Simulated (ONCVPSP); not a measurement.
# Strontium: generating and testing an ONCV potential

Aim: build the potential from the settings below, then test how well it stands in for the atom: other configurations, scattering, ghost states and the plane-wave cutoff that it needs.

Method: ONCVPSP 4.0.1, PBE, scalar-relativistic.

## Step 1: The design

Typed settings, in words:

| Item | Value |
| --- | --- |
| element | strontium (Sr, Z = 38) |
| type | optimised norm-conserving Vanderbilt (ONCV) |
| frozen core | [Ar] 3d10 |
| valence charge | 10 |
| reference configuration | 4s2 4p6 5s2 |
| partial waves | 4s+5s: rc 2.20 bohr, ncon 5, nbas 9, qcut 6.5 1/bohr, 2 projectors; 4p: rc 1.60 bohr, ncon 4, nbas 9, qcut 4.5 1/bohr, 3 projectors, debl 3.2 Ha; d scattering state at 0.37 Ha: rc 1.80 bohr, ncon 4, nbas 8, qcut 6.3 1/bohr, 1 projector |
| local potential | polynomial inside 1.30 bohr (lpopt 5, dvloc0 0 Ha) |
| core correction | Teter function, fcfact 2.5, rcfact 1.15 |

## Step 2: Generating the potential

Sr.dat reads:

```
# ATOM AND REFERENCE CONFIGURATION
# atsym  z   nc   nv     iexc    psfile
  Sr 38.00    6    3        4      upf
#
#   n    l    f
    1    0    2.00
    2    0    2.00
    2    1    6.00
    3    0    2.00
    3    1    6.00
    3    2   10.00
    4    0    2.00
    4    1    6.00
    5    0    2.00
#
# PSEUDOPOTENTIAL AND OPTIMIZATION
# lmax
    2
#
#   l,   rc,      ep,       ncon, nbas, qcut
    0    2.20    0.00    5    9    6.50
    1    1.60    0.00    4    9    4.50
    2    1.80    0.37    4    8    6.30
#
# LOCAL POTENTIAL
# lloc, lpopt,  rc(5),   dvloc0
    4    5    1.30    0.00
#
# VANDERBILT-KLEINMAN-BYLANDER PROJECTORs
# l, nproj, debl
    0    2    2.90
    1    3    3.20
    2    1    0.40
#
# MODEL CORE CHARGE
# icmod, fcfact, rcfact
    3    2.50    1.15
#
# LOG DERIVATIVE ANALYSIS
# epsh1, epsh2, depsh
   -3.00    5.00    0.02
#
# OUTPUT GRID
# rlmax, drl
    6.00    0.01
#
# TEST CONFIGURATIONS
# ncnf
    4
# nvcnf
#   n    l    f
    3
    4    0    2.00
    4    1    6.00
    5    0    1.00
#
    3
    4    0    2.00
    4    1    6.00
    5    0    0.00
#
    3
    4    0    2.00
    4    1    6.00
    5    0    1.50
#
    3
    4    0    2.00
    4    1    5.00
    5    0    2.00
#
```

Started as:

```console
oncvpsp.x < Sr.dat > Sr.out
```

Output in Sr.out (without the consistency checks and plot data):

```text
ONCVPSP  (Optimized Norm-Conservinng Vanderbilt PSeudopotential)
scalar-relativistic version 4.0.1

#   n    l    f        energy (Ha)
    1    0    2.00    -5.8568928E+02
    2    0    2.00    -7.9306058E+01
    2    1    6.00    -7.0466507E+01
    3    0    2.00    -1.2266173E+01
    3    1    6.00    -9.4134686E+00
    3    2   10.00    -4.7044724E+00
    4    0    2.00    -1.5030625E+00
    4    1    6.00    -8.3869822E-01
    5    0    2.00    -1.2958662E-01

Reference configufation results
  iterations    20
  all-electron total energy (Ha)   -3.17949285D+03

Begin loop to  construct optimized pseudo wave functions
and semi-local pseudopoentials for all angular momenta

Calculating optimized projector #   1

 for l=   0

    Fraction of norm inside rc  0.945344
    Optimizing pswf for qcut=   6.49 a_B^-1,  ecut=  21.07 Ha
    Residual kinetic energy error=  8.64D-07 Ha

    Energy error per electron        Cutoff
         Ha          eV             Ha
         0.01000     0.27211       10.34
         0.00100     0.02721       13.91
         0.00010     0.00272       16.58
         0.00001     0.00027       18.84

Calculating optimized projector #   2

 for l=   0

    Fraction of norm inside rc  0.051912
    Optimizing pswf for qcut=   6.49 a_B^-1,  ecut=  21.07 Ha
    Residual kinetic energy error=  3.01D-07 Ha

    Energy error per electron        Cutoff
         Ha          eV             Ha
         0.01000     0.27211        6.45
         0.00100     0.02721       11.65
         0.00010     0.00272       15.28
         0.00001     0.00027       17.98

   Wellstate for l =  1  n =  6
     eigenvalue =   2.3613
     asymptotic potential =   2.8613
     half-point radius =  3.2734

   Wellstate for l =  1  n =  7
     eigenvalue =   5.5613
     asymptotic potential =   6.0613
     half-point radius =  3.0216

Calculating optimized projector #   1

 for l=   1

    Fraction of norm inside rc  0.581667
    Optimizing pswf for qcut=   4.51 a_B^-1,  ecut=  10.17 Ha
    Residual kinetic energy error=  1.91D-03 Ha

    Energy error per electron        Cutoff
         Ha          eV             Ha
         0.01000     0.27211        5.52
         0.00100     0.02721       21.44
         0.00010     0.00272       97.47
         0.00001     0.00027      112.93

Calculating optimized projector #   2

 for l=   1

    Fraction of norm inside rc  0.084837
    Optimizing pswf for qcut=   4.51 a_B^-1,  ecut=  10.17 Ha
    Residual kinetic energy error=  3.39D-03 Ha

    Energy error per electron        Cutoff
         Ha          eV             Ha
         0.01000     0.27211        7.12
         0.00100     0.02721       15.07
         0.00010     0.00272       50.68
         0.00001     0.00027      114.40

Calculating optimized projector #   3

 for l=   1

    Fraction of norm inside rc  0.085092
    Optimizing pswf for qcut=   4.51 a_B^-1,  ecut=  10.17 Ha
    Residual kinetic energy error=  2.19D-02 Ha

    Energy error per electron        Cutoff
         Ha          eV             Ha
         0.01000     0.27211       14.41
         0.00100     0.02721       28.83
         0.00010     0.00272       94.83
         0.00001     0.00027      165.44

WARNING wellstate: moderately localized bound state found for n= 4 l=  2
WARNING scattering state with energy  0.05000000
WARNING will be used for the first projector

   Wellstate for l =  2  n =  4
     eigenvalue =   0.0500
     asymptotic potential =   0.5500
     half-point radius =  3.5615

Calculating optimized projector #   1

 for l=   2

    Fraction of norm inside rc  0.351753
    Optimizing pswf for qcut=   6.30 a_B^-1,  ecut=  19.87 Ha
    Residual kinetic energy error=  5.99D-06 Ha

    Energy error per electron        Cutoff
         Ha          eV             Ha
         0.01000     0.27211        8.46
         0.00100     0.02721       12.34
         0.00010     0.00272       15.81
         0.00001     0.00027       19.26

Construct Vanderbilt / Kleinmman-Bylander projectors

B matrix Hermiticity error, ll=   0
   1   2    7.4285E-05

  Orthonormal projector coefficients  8.4539E+00  1.0480E+00

B matrix Hermiticity error, ll=   1
   1   2   -2.9412E-04
   1   3    4.7343E-04
   2   3    1.9117E-04

  Orthonormal projector coefficients  9.9337E+00  4.6915E+00  1.6324E+00

Model core correction analysis
  based on d2Exc/dn_idn_j

d2excae - all-electron derivatives

   -3.288321D-02   -2.872908D-02   -1.928175D-03
   -2.872916D-02   -2.781512D-02   -2.876038D-03
   -1.927586D-03   -2.875022D-03   -2.721334D-02

d2excps - pseudofunction derivatives with no core correction

   -3.822079D-02   -3.169178D-02   -2.459226D-03
   -3.169267D-02   -2.952397D-02   -3.193347D-03
   -2.458756D-03   -3.192361D-03   -2.725989D-02

rms 2nd derivative error    2.350830E-03

rmatch, rhocmatch    0.9324    5.0560

Teter function model core charge with specified parameters

d2excps - pseudofunction derivatives with core correction

   -3.472126D-02   -2.987038D-02   -2.151939D-03
   -2.987083D-02   -2.853568D-02   -3.026108D-03
   -2.151428D-03   -3.025110D-03   -2.723453D-02

rms 2nd derivative error    8.595410E-04

Pseudoatom total energy  -30.862497

Diagnostic tests using Vanderbilt-Kleinman-Bylander pseudopotentials
  1 or more projectors used as specified by nproj input data

   l    rcore       rmatch      e in        delta e   norm test  slope test

   0   2.2066103   2.2736077  -1.5030625   0.0000005   1.0000908   1.0000859
   0   2.2066103   2.2736077  -0.1295866   0.0000010   1.0000195   1.0000160

   1   1.6070621   1.6558560  -0.8386982  -0.0000062   1.0000835   1.0001048
   1   1.6070621   1.6558560   2.3613018   0.0000270   1.0003251   1.0003251
   1   1.6070621   1.6558560   5.5613018   0.0002134   1.0003893   1.0003893

   2   1.8005048   1.8551721   0.0500000   0.0000053   1.0000019   1.0000019

 Testing for bound ghosts
   n   l    E NL Schr. Eq   E Basis Diag.   E Cutoff

   1   0       -1.503062       -1.503062     72.01
   2   0       -0.129586       -0.092656     72.01

   2   1       -0.838704       -0.837722    193.36

   3   2       -0.047108       -0.005216     79.20

 Testing for highly-localized positive-energy ghosts
       l    <radius>/rc     E Basis Diag.   E Cutoff

       0        0.740793        4.974280     72.01  WARNING - GHOST(+)

Test configuration 0

   n   l     f        eae           eps        diff
   1   0  2.0000 -585.68928267
   2   0  2.0000  -79.30605834
   2   1  6.0000  -70.46650741
   3   0  2.0000  -12.26617313
   3   1  6.0000   -9.41346860
   3   2 10.0000   -4.70447241
   4   0  2.0000   -1.50306254   -1.50306199    5.48D-07
   4   1  6.0000   -0.83869822   -0.83870437   -6.15D-06
   5   0  2.0000   -0.12958662   -0.12958560    1.02D-06

    Total energies and differences
      AE_ref= -3.17949285D+03  AE_tst= -3.17949285D+03  dif=  0.00D+00
      PS_ref= -3.08624971D+01  PS_tst= -3.08624971D+01  dif=  0.00D+00
      PSP excitation error=  0.00D+00

Test configuration 1

   n   l     f        eae           eps        diff
   1   0  2.0000 -585.92572356
   2   0  2.0000  -79.54203432
   2   1  6.0000  -70.70250960
   3   0  2.0000  -12.50169746
   3   1  6.0000   -9.64896397
   3   2 10.0000   -4.93992021
   4   0  2.0000   -1.73573789   -1.73583189   -9.40D-05
   4   1  6.0000   -1.06992142   -1.06993617   -1.48D-05
   5   0  1.0000   -0.30679261   -0.30679692   -4.31D-06

    Total energies and differences
      AE_ref= -3.17949285D+03  AE_tst= -3.17927657D+03  dif=  2.16D-01
      PS_ref= -3.08624971D+01  PS_tst= -3.06461988D+01  dif=  2.16D-01
      PSP excitation error= -1.71D-05

Test configuration 2

   n   l     f        eae           eps        diff
   1   0  2.0000 -586.20863026
   2   0  2.0000  -79.82407011
   2   1  6.0000  -70.98458850
   3   0  2.0000  -12.78288192
   3   1  6.0000   -9.93009147
   3   2 10.0000   -5.22095918
   4   0  2.0000   -2.01109303   -2.01137724   -2.84D-04
   4   1  6.0000   -1.34197043   -1.34200970   -3.93D-05

    Total energies and differences
      AE_ref= -3.17949285D+03  AE_tst= -3.17887211D+03  dif=  6.21D-01
      PS_ref= -3.08624971D+01  PS_tst= -3.02416910D+01  dif=  6.21D-01
      PSP excitation error= -5.99D-05

Test configuration 3

   n   l     f        eae           eps        diff
   1   0  2.0000 -585.80116947
   2   0  2.0000  -79.41776390
   2   1  6.0000  -70.57822329
   3   0  2.0000  -12.37770295
   3   1  6.0000   -9.52498716
   3   2 10.0000   -4.81597225
   4   0  2.0000   -1.61349421   -1.61353010   -3.59D-05
   4   1  6.0000   -0.94857998   -0.94858894   -8.95D-06
   5   0  1.5000   -0.21536477   -0.21536510   -3.33D-07

    Total energies and differences
      AE_ref= -3.17949285D+03  AE_tst= -3.17940689D+03  dif=  8.60D-02
      PS_ref= -3.08624971D+01  PS_tst= -3.07765287D+01  dif=  8.60D-02
      PSP excitation error= -6.25D-06

Test configuration 4

   n   l     f        eae           eps        diff
   1   0  2.0000 -586.20210856
   2   0  2.0000  -79.81014487
   2   1  6.0000  -70.97180689
   3   0  2.0000  -12.76184417
   3   1  6.0000   -9.90897234
   3   2 10.0000   -5.19938771
   4   0  2.0000   -1.93825850   -1.93931497   -1.06D-03
   4   1  5.0000   -1.25254103   -1.25293607   -3.95D-04
   5   0  2.0000   -0.36758186   -0.36759326   -1.14D-05

    Total energies and differences
      AE_ref= -3.17949285D+03  AE_tst= -3.17845252D+03  dif=  1.04D+00
      PS_ref= -3.08624971D+01  PS_tst= -2.98216947D+01  dif=  1.04D+00
      PSP excitation error= -4.71D-04
```

It took 4 s on 1 thread, shared host.

The projector energies used in the d channel were 0.050 Ha; the program set a typed value aside.

All-electron and pseudo partial waves u(r) = r·R(r), from the program's wave files:

| r (bohr) | 4s AE | 4s PS | 4p AE | 4p PS |
| --- | --- | --- | --- | --- |
| 0.110 | 0.3195 | 0.0610 | 0.2530 | 0.0141 |
| 0.220 | -0.0926 | 0.1308 | -0.1611 | 0.0571 |
| 0.330 | -0.4830 | 0.2159 | -0.4269 | 0.1272 |
| 0.440 | -0.4374 | 0.3184 | -0.3797 | 0.2171 |
| 0.550 | -0.1405 | 0.4357 | -0.1560 | 0.3185 |
| 0.660 | 0.2142 | 0.5603 | 0.1178 | 0.4272 |
| 0.770 | 0.5244 | 0.6818 | 0.3720 | 0.5383 |
| 0.880 | 0.7528 | 0.7888 | 0.5774 | 0.6412 |
| 0.990 | 0.8975 | 0.8716 | 0.7272 | 0.7271 |
| 1.100 | 0.9701 | 0.9237 | 0.8249 | 0.7960 |
| 1.210 | 0.9859 | 0.9424 | 0.8778 | 0.8493 |
| 1.320 | 0.9607 | 0.9295 | 0.8946 | 0.8805 |
| 1.430 | 0.9081 | 0.8898 | 0.8841 | 0.8810 |
| 1.540 | 0.8389 | 0.8302 | 0.8538 | 0.8536 |
| 1.650 | 0.7614 | 0.7582 | 0.8102 | 0.8101 |
| 1.760 | 0.6816 | 0.6807 | 0.7583 | 0.7582 |
| 1.870 | 0.6034 | 0.6032 | 0.7019 | 0.7019 |
| 1.980 | 0.5294 | 0.5293 | 0.6441 | 0.6441 |
| 2.090 | 0.4610 | 0.4610 | 0.5868 | 0.5868 |
| 2.200 | 0.3991 | 0.3990 | 0.5315 | 0.5315 |
| 2.310 | 0.3437 | 0.3437 | 0.4791 | 0.4790 |
| 2.420 | 0.2948 | 0.2947 | 0.4301 | 0.4300 |
| 2.530 | 0.2519 | 0.2518 | 0.3848 | 0.3847 |
| 2.640 | 0.2146 | 0.2145 | 0.3432 | 0.3432 |
| 2.750 | 0.1823 | 0.1823 | 0.3055 | 0.3055 |
| 2.860 | 0.1546 | 0.1545 | 0.2713 | 0.2713 |

Densities times 4π (e/bohr³); a dash where the program caps the true core:

| r (bohr) | pseudo valence | true core | model core |
| --- | --- | --- | --- |
| 0.110 | 0.7653 | – | 12.23 |
| 0.330 | 1.824 | – | 9.344 |
| 0.550 | 3.381 | – | 5.378 |
| 0.770 | 4.632 | 18.54 | 2.251 |
| 0.990 | 4.892 | 3.199 | 0.639 |
| 1.210 | 4.224 | 0.5692 | 0.1049 |
| 1.430 | 3.065 | 0.1065 | 0.005988 |
| 1.650 | 1.869 | 0.02085 | 5.904e-05 |
| 1.870 | 1.062 | 0.004234 | 0.0002023 |
| 2.090 | 0.5941 | 0.0008851 | 5.329e-06 |
| 2.310 | 0.3405 | 0.0001895 | 1.143e-05 |
| 2.530 | 0.2065 | 4.122e-05 | 3.611e-06 |
| 2.750 | 0.1357 | 9.12e-06 | 3.8e-07 |

## Step 3: Transferability, from the output's test configurations

The tests as a table, with energies relative to 4s2 4p6 5s2.

| valence configuration | charge | ΔE all-electron (eV) | error AE − PS (meV) |
| --- | --- | --- | --- |
| 4s2 4p6 5s1 | +1 | 5.885 | -0.5 |
| 4s2 4p6 5s0 | +2 | 16.891 | -1.6 |
| 4s2 4p6 5s1.5 | +0.5 | 2.339 | -0.2 |
| 4s2 4p5 5s2 | +1 | 28.309 | -13 |

## Step 4: Does it scatter like the atom?

Taken from the files of the generation run. The phase is arctan(r·R′/R) of the radial function R, unwrapped, with energies in Ha. A pole is an energy at which the radial function vanishes at the test radius. The pseudo phase is shifted by a multiple of π to meet the all-electron one at the reference energy. Levels narrower than the energy grid can be missing from the poles. The last column is the largest difference on the grid between −0.5 and +0.5 Ha.

```tsv
channel	radius (bohr)	reference (Ha)	poles AE	poles PS	window around the reference with phases within 0.05 rad (Ha)	largest difference near zero (rad)
s	2.23	-0.13	-1.27, 3.58	-1.27, 3.48	below 4.4	0.000
p	1.63	-0.84	1.08	1.08	the whole range	0.000
d	1.82	0.05	1.95	1.87	below 3.0	0.003
```

Phases (rad) along the scan:

| E (Ha) | d AE | d PS | p AE | p PS |
| --- | --- | --- | --- | --- |
| -2.98 | 1.258 | 1.255 | 1.014 | 1.014 |
| -2.54 | 1.218 | 1.214 | 0.850 | 0.850 |
| -2.10 | 1.160 | 1.156 | 0.535 | 0.535 |
| -1.66 | 1.071 | 1.067 | -0.064 | -0.064 |
| -1.22 | 0.916 | 0.911 | -0.730 | -0.730 |
| -0.78 | 0.596 | 0.590 | -1.110 | -1.110 |
| -0.34 | -0.090 | -0.093 | -1.306 | -1.306 |
| 0.10 | -0.833 | -0.833 | -1.421 | -1.421 |
| 0.54 | -1.199 | -1.201 | -1.499 | -1.499 |
| 0.98 | -1.377 | -1.381 | -1.558 | -1.558 |
| 1.42 | -1.482 | -1.490 | -1.608 | -1.608 |
| 1.86 | -1.558 | -1.569 | -1.654 | -1.654 |
| 2.30 | -1.621 | -1.640 | -1.701 | -1.701 |
| 2.74 | -1.683 | -1.717 | -1.754 | -1.754 |
| 3.18 | -1.756 | -1.822 | -1.820 | -1.820 |
| 3.62 | -1.858 | -2.014 | -1.912 | -1.912 |
| 4.06 | -2.041 | -2.543 | -2.060 | -2.060 |
| 4.50 | -2.486 | -3.707 | -2.340 | -2.340 |
| 4.94 | -3.482 | -4.249 | -2.918 | -2.917 |

## Step 5: Plane-wave cutoff and ghosts

From the same output: the cutoffs (Ha) at which the residual kinetic energy of the hardest occupied pseudo-wave falls to 1 and 0.1 mHa per electron are 21 Ha and 97 Ha.

The program's own ghost test: no bound ghost flagged; GHOST(+) flagged for s at 135.4 eV.

Cutoff (Ha) at which the first wave of each channel reaches a given error (Ha per electron):

| error | s | p | d |
| --- | --- | --- | --- |
| 1.0e-02 | 10.3 | 5.5 | 8.5 |
| 3.2e-03 | 12.3 | 7.1 | 10.5 |
| 1.0e-03 | 13.9 | 21.4 | 12.3 |
| 3.2e-04 | 15.4 | 64.8 | 14.1 |
| 1.0e-04 | 16.6 | 97.5 | 15.8 |
| 3.2e-05 | 17.8 | 105.7 | 17.4 |
| 1.0e-05 | 18.8 | 112.9 | 19.3 |

## Step 6: Outcome

```
                                                quantity                     value
  cutoffs for 1 and 0.1 mHa per electron, occupied waves           21 Ha and 97 Ha
                                            bound ghosts                none found
                                          GHOST(+) flags               s at 135 eV
                            largest test error (AE − PS)  -13 meV, for 4s2 4p5 5s2
largest phase difference near zero energy, channels read                 0.003 rad
 rms error of d²Exc/dn², without and with the model core         2.35 and 0.86 mHa
                 projector energies reset by the program               d: 0.050 Ha
```

In words: The worst unpolarised test, 4s2 4p5 5s2, is off by 13 meV on 28.3 eV; by total energies transferability rates as good. The potential is of middling hardness: the looser tolerance needs 21 Ha. The tighter tolerance needs 97 Ha, and converged work needs a cutoff nearer that. At the looser tolerance the 4p wave is the slowest; 4s needs 14 Ha. The program's ghost test flags no bound state. Near zero energy the phases of the channels with partial waves agree within 0.003 rad. The program also flags highly localised states, GHOST(+) (s). These are tests on the free atom; a crystal test is still owed.
